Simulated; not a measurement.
# Zr4Ti2H: further runs on a relaxed guess, part 3 of 3

The task, for Zr4Ti2H: see whether it has a gap, which orbitals make up the states near it and how charge is shared, tighten the relaxation and test it by its phonons.

DFT PBE, scalar-relativistic, plane waves, PAW.

## Step 5: Force constants and dispersion

input.yaml

```yaml
crystal:
  lattice:
    - [3.1373902186, 0.0, 0.0]
    - [-1.5686951093, 2.7170596309, 0.0]
    - [0.0, 0.0, 15.2625382742]
  atoms:
    - { symbol: Zr, position: [0.3333333333, 0.6666666667, 0.5914944077] }
    - { symbol: Zr, position: [0.6666666667, 0.3333333333, 0.9112517143] }
    - { symbol: Zr, position: [0.3333333333, 0.6666666667, 0.0887482857] }
    - { symbol: Zr, position: [0.6666666667, 0.3333333333, 0.4085055923] }
    - { symbol: Ti, position: [0.0, 0.0, 0.7515010176] }
    - { symbol: Ti, position: [0.0, 0.0, 0.2484989824] }
    - { symbol: H, position: [0.0, 0.0, 0.5] }
basis:
  ecutwfc: 420
kpoints:
  mp_grid: { grid: [12, 12, 4] }
hamiltonian:
  xc: pbe
scf:
  occupations: { method: fermi_dirac, width: 0.15 }
output:
  eigenvalues: true
phonons:
  method: dfpt
  eigenvectors: true
  qmesh: [3, 3, 1]
  temperatures: { t_max: 1000, t_step: 100 }
  qpath:
    path:
      - [[0.0, 0.0, 0.0], [0.5, 0.0, 0.0], [0.33333333, 0.33333333, 0.0], [0.0, 0.0, 0.0], [0.0, 0.0, 0.5], [0.5, 0.0, 0.5], [0.33333333, 0.33333333, 0.5], [0.0, 0.0, 0.5]]
      - [[0.5, 0.0, 0.5], [0.5, 0.0, 0.0]]
      - [[0.33333333, 0.33333333, 0.5], [0.33333333, 0.33333333, 0.0]]
    npoints: 8
```

On the command line:

```
dft run input.yaml --threads 1 --pin off --max-ram 2560MiB --backend cpu --events-out ev --progress --plain --runs-dir out
```

Standard output:

```text
Warning: RAYON_NUM_THREADS=1 ignored (pool sized by the plan → 1); use --threads N
band count auto-derived: 46 (N_el = 73.0; filled up to band 37; 44 by the electrons, moments and atoms)
Engine: dft, aarch64-unknown-linux-gnu
Pseudopotentials: kind: paw
Pseudopotential: Zr, paw, valence charge 12, recommended cutoff 420 eV (normal), Zr.paw
Pseudopotential: Ti, paw, valence charge 12, recommended cutoff 420 eV (normal), Ti.paw
Pseudopotential: H, paw, valence charge 1, recommended cutoff 420 eV (normal), H.paw
Functional definition: PBE
  parameter kappa = 0.804
  parameter beta = 0.06672455060314922
  exchange = pbe_x(kappa = kappa, mu = beta*pi^2/3)
  correlation = pbe_c(beta = beta)
Crystal: 7 atoms, lattice volume = 130.105 Å³
Basis set: ecut = 420 eV, 2523 PW (Γ), exchange–correlation on 48×48×216 points (8 copies of the dense FFT grid, shifted against one another)
Bands: 46, of which v1, the nominal top of the filled ones, is band 37 counted from 1 (36 counted from 0)
Symmetry: 12 space group operations
k-points: 69 of 576
Non-local potential: Zr, projectors of the file, l = 0: 3, l = 1: 2, l = 2: 2, l = 3: 2
Non-local potential: Ti, projectors of the file, l = 0: 3, l = 1: 2, l = 2: 3, l = 3: 1
Non-local potential: H, projectors of the file, l = 0: 2, l = 1: 1
PAW form: soft (Blöchl's): semilocal exchange-correlation on the pseudo side does not see the compensation charge
PAW one-centre angular grid: Zr, 590 points (default); XC on 64 Gauss nodes
PAW one-centre angular grid: Ti, 590 points (default); XC on 64 Gauss nodes
PAW one-centre angular grid: H, 110 points (default); XC on 64 Gauss nodes
Initial density: superposition of atomic densities (neutral atoms: chi_scale 0, normalization atom), corrected by the library's trained network
Initial wavefunctions: pseudopotential atomic-orbital guess
Functional: x = pbe(κ = 0.804, μ = 0.2195149727645171), c = pbe(β = 0.06672455060314922)
SCF iter   1: F=—  HF=-21751.052897 eV  |F-HF|=—  |Δ(HF+E_count)|=         —  Δρ=8.90e-3  dr2=3.32e0  ethr=1.77e-3  ⟨swp⟩=4.8  Hψ=25509  notcnv=0
automatic band count: the SCF goes on with 55 bands, as 46 were too few: the levels above may hold too much charge
preconditioner: auto → Kerker (q_TF=auto, 2.478 Å⁻¹)  [metal: Δε(μ)=0.004 eV  Ē_g=4.097 eV  σ=0.150 eV  W_gap=0.01  n_scr=42 (ndim 8)  ℏωp=16.3 eV  f_vac=0.000  D(μ)=9.42/eV (n_scr^D=94)]
SCF iter   2: F=—  HF=-21751.011612 eV  |F-HF|=—  |Δ(HF+E_count)|=   4.13e-2  Δρ=4.16e-3  dr2=6.12e-1  ethr=1.77e-3  ⟨swp⟩=1.0  Hψ=4418  notcnv=0
SCF iter   3: F=—  HF=-21751.002705 eV  |F-HF|=—  |Δ(HF+E_count)|=   8.91e-3  Δρ=7.96e-4  dr2=7.08e-4  ethr=8.38e-4  ⟨swp⟩=1.0  Hψ=3795  notcnv=0
SCF iter   4: F=—  HF=-21751.002715 eV  |F-HF|=—  |Δ(HF+E_count)|=   1.04e-5  Δρ=1.28e-4  dr2=2.78e-5  ethr=9.69e-7  ⟨swp⟩=2.3  Hψ=5347  notcnv=0
SCF iter   5: F=—  HF=-21751.002710 eV  |F-HF|=—  |Δ(HF+E_count)|=   5.50e-6  Δρ=2.81e-5  dr2=1.39e-6  ethr=3.81e-8  ⟨swp⟩=2.1  Hψ=5910  notcnv=0
SCF iter   6: F=—  HF=-21751.002709 eV  |F-HF|=—  |Δ(HF+E_count)|=   9.37e-7  Δρ=6.34e-6  dr2=1.67e-7  ethr=1.90e-9  ⟨swp⟩=2.6  Hψ=5846  notcnv=0
SCF iter   7: F=—  HF=-21751.002709 eV  |F-HF|=—  |Δ(HF+E_count)|=   7.05e-9  Δρ=1.63e-6  dr2=5.38e-9  ethr=2.29e-10  ⟨swp⟩=1.0  Hψ=3859  notcnv=0
SCF iter   8: F=—  HF=-21751.002709 eV  |F-HF|=—  |Δ(HF+E_count)|=  6.48e-10  Δρ=4.09e-7  dr2=2.51e-10  ethr=7.37e-12  ⟨swp⟩=2.5  Hψ=5743  notcnv=0
SCF iter   9: F=—  HF=-21751.002709 eV  |F-HF|=—  |Δ(HF+E_count)|=  3.27e-11  Δρ=1.17e-7  dr2=1.58e-11  ethr=1.00e-12  ⟨swp⟩=1.0  Hψ=3795  notcnv=0
SCF iter  10: F=-21751.002709 eV  HF=-21751.002709 eV  |F-HF|=0.00e0  |Δ(HF+E_count)|=  7.28e-12  Δρ=2.55e-8  dr2=1.45e-12  ethr=1.00e-12  ⟨swp⟩=5.4  Hψ=12738  notcnv=0
the search or the solves at the SCF's close seem to have found levels that the self-consistency loop had missed (the run counts 1). By its estimate they hold under 1e-12 electrons; where the run keeps them, the occupations were computed again with them
SCF 1 converged in 10 iterations: F = -21751.002709 eV  dr2 = 1.45e-12
phonons: the bands overlap, so this run is a metal and interpolates without the dipole-dipole term. If the crystal is really an insulator or semiconductor, its LO-TO splitting is missing
NSCF: frozen V_eff on 69 k-points
NSCF: frozen V_eff on 164 k-points
DFPT response loops at q = (0, 0, 0) (fractional): preconditioner auto → Kerker (q_TF=auto, 2.478 Å⁻¹) (partly filled bands, converged f_vac=0.000); β = 1.00, the filter's whole step (`scf.mixing.beta` (0.50) is not read by the response loops under this deck's `scf.mixing.preconditioner`; to damp them name `kerker` or `kerker_dos`, under which they read `scf.mixing.beta`, and type it under 1.00, their step now; both keys bind the ground state too); Broyden in place of MSR1
the response loops of the zone centre start from zero, take more passes and end by a threshold: the memory limit or budget leaves too little room for the subspace of the ground state's own states beside the solves, or none could be made (phonons.method)
NSCF: frozen V_eff on 624 k-points
NSCF: frozen V_eff on 624 k-points
phonons.qmesh, q = [0.0000, 0.3333, 0.0000]: its response loops start from zero, take more passes and end by a threshold: the memory limit or budget leaves too little room for the subspace of the ground state's own states beside the solves, or none could be made (phonons.method)
NSCF: frozen V_eff on 624 k-points
```

It took 79 min on 1 thread of Arm Neoverse N1, shared host.

Time ran out before the run ended; nothing from it is used below.

## Step 6: Zone-centre modes

input.yaml, as its differences from that of step 5:

```diff
@@ -26,9 +26 @@
   eigenvectors: true
-  qmesh: [3, 3, 1]
-  temperatures: { t_max: 1000, t_step: 100 }
-  qpath:
-    path:
-      - [[0.0, 0.0, 0.0], [0.5, 0.0, 0.0], [0.33333333, 0.33333333, 0.0], [0.0, 0.0, 0.0], [0.0, 0.0, 0.5], [0.5, 0.0, 0.5], [0.33333333, 0.33333333, 0.5], [0.0, 0.0, 0.5]]
-      - [[0.5, 0.0, 0.5], [0.5, 0.0, 0.0]]
-      - [[0.33333333, 0.33333333, 0.5], [0.33333333, 0.33333333, 0.0]]
-    npoints: 8
```

On the command line:

```
dft run input.yaml --threads 1 --pin off --max-ram 2560MiB --backend cpu --events-out ev --progress --plain --runs-dir out
```

Standard output:

```text
Warning: RAYON_NUM_THREADS=1 ignored (pool sized by the plan → 1); use --threads N
band count auto-derived: 46 (N_el = 73.0; filled up to band 37; 44 by the electrons, moments and atoms)
[... 10 set-up lines as earlier in the session ...]
Crystal: 7 atoms, lattice volume = 130.105 Å³
Basis set: ecut = 420 eV, 2523 PW (Γ), exchange–correlation on 48×48×216 points (8 copies of the dense FFT grid, shifted against one another)
Bands: 46, of which v1, the nominal top of the filled ones, is band 37 counted from 1 (36 counted from 0)
[... 1 set-up line as earlier in the session ...]
k-points: 164 of 576 (irreducible under 2 space group operations, time reversal used)
[... 10 set-up lines as earlier in the session ...]
SCF iter   1: F=—  HF=-21751.052869 eV  |F-HF|=—  |Δ(HF+E_count)|=         —  Δρ=8.90e-3  dr2=3.32e0  ethr=1.77e-3  ⟨swp⟩=4.8  Hψ=60920  notcnv=0
automatic band count: the SCF goes on with 55 bands, as 46 were too few: the levels above may hold too much charge
preconditioner: auto → Kerker (q_TF=auto, 2.478 Å⁻¹)  [metal: Δε(μ)=0.004 eV  Ē_g=4.097 eV  σ=0.150 eV  W_gap=0.01  n_scr=42 (ndim 8)  ℏωp=16.3 eV  f_vac=0.000  D(μ)=9.42/eV (n_scr^D=94)]
SCF iter   2: F=—  HF=-21751.011611 eV  |F-HF|=—  |Δ(HF+E_count)|=   4.13e-2  Δρ=4.16e-3  dr2=6.12e-1  ethr=1.77e-3  ⟨swp⟩=1.0  Hψ=10502  notcnv=0
SCF iter   3: F=—  HF=-21751.002704 eV  |F-HF|=—  |Δ(HF+E_count)|=   8.91e-3  Δρ=7.96e-4  dr2=7.07e-4  ethr=8.38e-4  ⟨swp⟩=1.0  Hψ=9020  notcnv=0
SCF iter   4: F=—  HF=-21751.002713 eV  |F-HF|=—  |Δ(HF+E_count)|=   9.15e-6  Δρ=1.28e-4  dr2=2.84e-5  ethr=9.68e-7  ⟨swp⟩=2.3  Hψ=13019  notcnv=0
SCF iter   5: F=—  HF=-21751.002710 eV  |F-HF|=—  |Δ(HF+E_count)|=   3.14e-6  Δρ=2.78e-5  dr2=1.43e-6  ethr=3.89e-8  ⟨swp⟩=2.1  Hψ=13970  notcnv=0
SCF iter   6: F=—  HF=-21751.002709 eV  |F-HF|=—  |Δ(HF+E_count)|=   8.21e-7  Δρ=6.22e-6  dr2=1.64e-7  ethr=1.96e-9  ⟨swp⟩=2.5  Hψ=13202  notcnv=0
SCF iter   7: F=—  HF=-21751.002709 eV  |F-HF|=—  |Δ(HF+E_count)|=   6.22e-9  Δρ=1.51e-6  dr2=5.03e-9  ethr=2.24e-10  ⟨swp⟩=1.0  Hψ=9148  notcnv=0
SCF iter   8: F=—  HF=-21751.002709 eV  |F-HF|=—  |Δ(HF+E_count)|=  5.20e-10  Δρ=3.60e-7  dr2=2.27e-10  ethr=6.88e-12  ⟨swp⟩=2.2  Hψ=14288  notcnv=0
SCF iter   9: F=—  HF=-21751.002709 eV  |F-HF|=—  |Δ(HF+E_count)|=  2.18e-11  Δρ=9.42e-8  dr2=1.01e-11  ethr=1.00e-12  ⟨swp⟩=1.0  Hψ=9020  notcnv=0
SCF iter  10: F=-21751.002709 eV  HF=-21751.002709 eV  |F-HF|=7.28e-12  |Δ(HF+E_count)|=  3.64e-12  Δρ=2.41e-8  dr2=1.07e-12  ethr=1.00e-12  ⟨swp⟩=5.2  Hψ=30241  notcnv=0
the search or the solves at the SCF's close seem to have found levels that the self-consistency loop had missed (the run counts 2). By its estimate they hold under 1e-12 electrons; where the run keeps them, the occupations were computed again with them
SCF 1 converged in 10 iterations: F = -21751.002709 eV  dr2 = 1.07e-12
DFPT response loops at Γ: preconditioner auto → Kerker (q_TF=auto, 2.478 Å⁻¹) (partly filled bands, converged f_vac=0.000); β = 1.00, the filter's whole step (`scf.mixing.beta` (0.50) is not read by the response loops under this deck's `scf.mixing.preconditioner`; to damp them name `kerker` or `kerker_dos`, under which they read `scf.mixing.beta`, and type it under 1.00, their step now; both keys bind the ground state too); Broyden in place of MSR1
the response loops of the zone centre start from zero, take more passes and end by a threshold: the memory limit or budget leaves too little room for the subspace of the ground state's own states beside the solves, or none could be made (phonons.method)
```

It took 26 min on 1 thread of Arm Neoverse N1, shared host.

The run hit its time limit, so its numbers aren't used.

## Step 7: Outcome

The summary covers parts 1 to 3.

| quantity | value |
| --- | --- |
| gap | none (metal) |
| states at the Fermi level | 9.57 per eV per cell |
| Bader charges | Zr -0.12 to +0.23, Ti +0.24, H -0.71 e |

It comes out metallic. Of the projected weight within 0.25 eV of the Fermi level, the largest part is Zr 4d (57 %) and Ti 3d (35 %). Bader charges reach 0.7 e, so charge transfer in this metal is moderate.
